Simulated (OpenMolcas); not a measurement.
# Se: a chain of runs

We compute a series of 9 runs (ROHF/cc-pVTZ, CASSCF(6,4)/cc-pVTZ, CASPT2(6,4)/cc-pVTZ, CASPT2[IPEA 0](6,4)/cc-pVTZ, SC-NEVPT2(6,4)/cc-pVTZ, PC-NEVPT2(6,4)/cc-pVTZ, MC-PDFT[tPBE](6,4)/cc-pVTZ, MC-PDFT[ftPBE](6,4)/cc-pVTZ, and more) of Se. 

Program for the calculation: OpenMolcas 26.06.

## 1. The energy at ROHF/cc-pVTZ (run 1)

The input, step1.input:

```
>>> EXPORT MOLCAS_PRINT=2

&GATEWAY
  BasLib=$CurrDir
  BasisSet
  Se.cc-pVTZ....
  Se1 0.000000 0.000000 0.000000 angstrom
  End of Basis

&SEWARD

&SCF
  UHF
  Spin=3
  PrOrbitals=1 2

&RASSCF
  FileOrb=$Project.UnaOrb
  Spin=3
  Nactel=2 0 0
  Inactive=16
  Ras2=2
  OutOrbitals=Canonical
  OrbListing=Few
```

The basis set cc-pVTZ is read from a file made from the Basis Set Exchange's data (not shown).

Run with:

```
$ export MOLCAS_MEM=1860
$ pymolcas step1.input > step1.log
```

What it wrote:

```text
--- Start Module: gateway ---
[...]
--- Stop Module: gateway /rc=_RC_ALL_IS_WELL_ ---
[...]
      Basis functions           43
[...]
--- Start Module: scf ---
[...]
       Convergence after  20 Iterations
[...]
::    Total SCF energy                              -2399.8720874917
[...]
      Total spin, S                                     1.0034318563
[...]
--- Stop Module: scf /rc=_RC_ALL_IS_WELL_ ---
--- Start Module: rasscf ---
[...]
      Number of active orbitals                  2
[...]
      Spin quantum number                      1.0
[...]
      Active orbitals                            2
[...]
      Number of CSFs                             1
[...]
      Number of root(s) required                 1
[...]
      Convergence after  7 iterations
[...]
      printout of CI-coefficients larger than  0.05 for root  1
      energy=   -2399.866984
      conf/sym  11     Coeff  Weight
             1  uu   1.00000 1.00000
      Natural orbitals and occupation numbers for root  1
      sym 1:   1.000000   1.000000
      ************************************************************************************************************************
      *                                                    Final results                                                     *
[...]
::    RASSCF root number  1 Total energy:  -2399.86698402
[...]
      Total electronic charge=   34.000000
      Total            charge=   -0.000000
[...]
      Dipole Moment (debye):
      Origin of the operator (angstrom)=    0.0000    0.0000    0.0000
                   X=  4.8282E-12               Y= -1.2267E-11               Z=  5.5200E-12           Total=  1.4292E-11
      Quadrupole Moment (debye*angstrom):
[...]
--- Stop Module: rasscf /rc=_RC_ALL_IS_WELL_ ---
[...]
```

Run time: 2 s. Hardware: 1 thread of Intel Xeon 6975P-C (Granite Rapids), shared host; peak memory 0.38 GiB.

## 2. The Se atom: a single-point energy at CASSCF(6,4)/cc-pVTZ (run 2)

The input, step2.input:

```
&GATEWAY
  BasLib
  $CurrDir
  BasisSet
  Se.cc-pVTZ....
  Se1 0.000000 0.000000 0.000000 angstrom
  End of Basis

&SEWARD

&RASSCF
  FileOrb
  $CurrDir/step1.RasOrb
  Spin
  3
  Nactel
  6 0 0
  Inactive
  14
  Ras2
  4
  OrbListing
  Few
```

The basis set cc-pVTZ is read from a file made from the Basis Set Exchange's data (not shown).

Run the same way, it converges to -2399.86698 Eh (log not shown).

Runs 3 to 5 aren't shown in full; the table further down has their settings and results.

## 3. The Se atom: a single-point energy at PC-NEVPT2(6,4)/cc-pVTZ (run 6)

The input, step6.inp:

```
* Se NEVPT2

&gateway
 baslib=$CurrDir
 basisset
 Se.cc-pVTZ....
 Se1 0.000000 0.000000 0.000000 angstrom
 End of Basis

&seward

&rasscf
 fileorb=$CurrDir/step2.RasOrb
 spin=3
 nactel=6 0 0
 inactive=14
 ras2=4
 orblisting=Few

&caspt2
 pc-nevpt2
 frozen=9
```

The basis set cc-pVTZ is read from a file made from the Basis Set Exchange's data (not shown).

Run the same way, it converges to -2400.02763 Eh (log not shown).

Runs 7 to 8 aren't shown in full; the table further down has their settings and results.

## 4. The Se atom: a single-point energy at MRCI(6,4)/cc-pVTZ (run 9)

The input, step9.input:

```
>>> EXPORT MOLCAS_PRINT=2
&GATEWAY
BasLib=$CurrDir
BasisSet
Se.cc-pVTZ....
Se1 0.000000 0.000000 0.000000 angstrom
End of Basis
&SEWARD
&RASSCF
FileOrb=$CurrDir/step2.RasOrb
Spin=3
Nactel=6 0 0
Inactive=14
Ras2=4
OrbListing=Few
&MOTRA
LumOrb
Frozen=9
&GUGA
Electrons=16
Spin=3
Inactive=5
Active=4
CIAll=1
&MRCI
SDCI
```

The basis set cc-pVTZ is read from a file made from the Basis Set Exchange's data (not shown).

Run the same way, it converges to -2400.04299 Eh (log not shown).

## 5. The series

```csv
run,level,active rule,inactive,energy (Eh),dipole moment (D) of the reference,wall time
1,ROHF/cc-pVTZ,–,–,-2399.866984,0.00,2 s
2,"CASSCF(6,4)/cc-pVTZ",full valence,14,-2399.866984,0.00,1.7 s
3,"CASPT2(6,4)/cc-pVTZ",full valence,14,-2400.034953,0.00,1.6 s
4,"CASPT2[IPEA 0](6,4)/cc-pVTZ",full valence,14,-2400.043378,0.00,1.6 s
5,"SC-NEVPT2(6,4)/cc-pVTZ",full valence,14,-2400.027178,0.00,1.5 s
6,"PC-NEVPT2(6,4)/cc-pVTZ",full valence,14,-2400.027629,0.00,1.5 s
7,"MC-PDFT[tPBE](6,4)/cc-pVTZ",full valence,14,-2401.150954,0.00,1.6 s
8,"MC-PDFT[ftPBE](6,4)/cc-pVTZ",full valence,14,-2401.444252,0.00,1.6 s
9,"MRCI(6,4)/cc-pVTZ",full valence,14,-2400.042986,0.00,3.3 s
```

## 6. Outcome

| quantity | value |
| --- | --- |
| Se atom, run 9: total energy | -2400.04299 Eh |
| Se atom, run 9: dipole moment (CASSCF density) | 0.00 D |

**Reading.** Below the ROHF energy at the same shape and in the same basis (cc-pVTZ): CASSCF(6,4) +0.0 mEh; CASPT2(6,4) -168.0 mEh; CASPT2[IPEA 0](6,4) -176.4 mEh; SC-NEVPT2(6,4) -160.2 mEh; PC-NEVPT2(6,4) -160.6 mEh; MRCI(6,4) -176.0 mEh. Active-space methods hold only the correlation inside their space unless a perturbation or CI step follows. All runs together took 17 s, the longest 3.3 s.
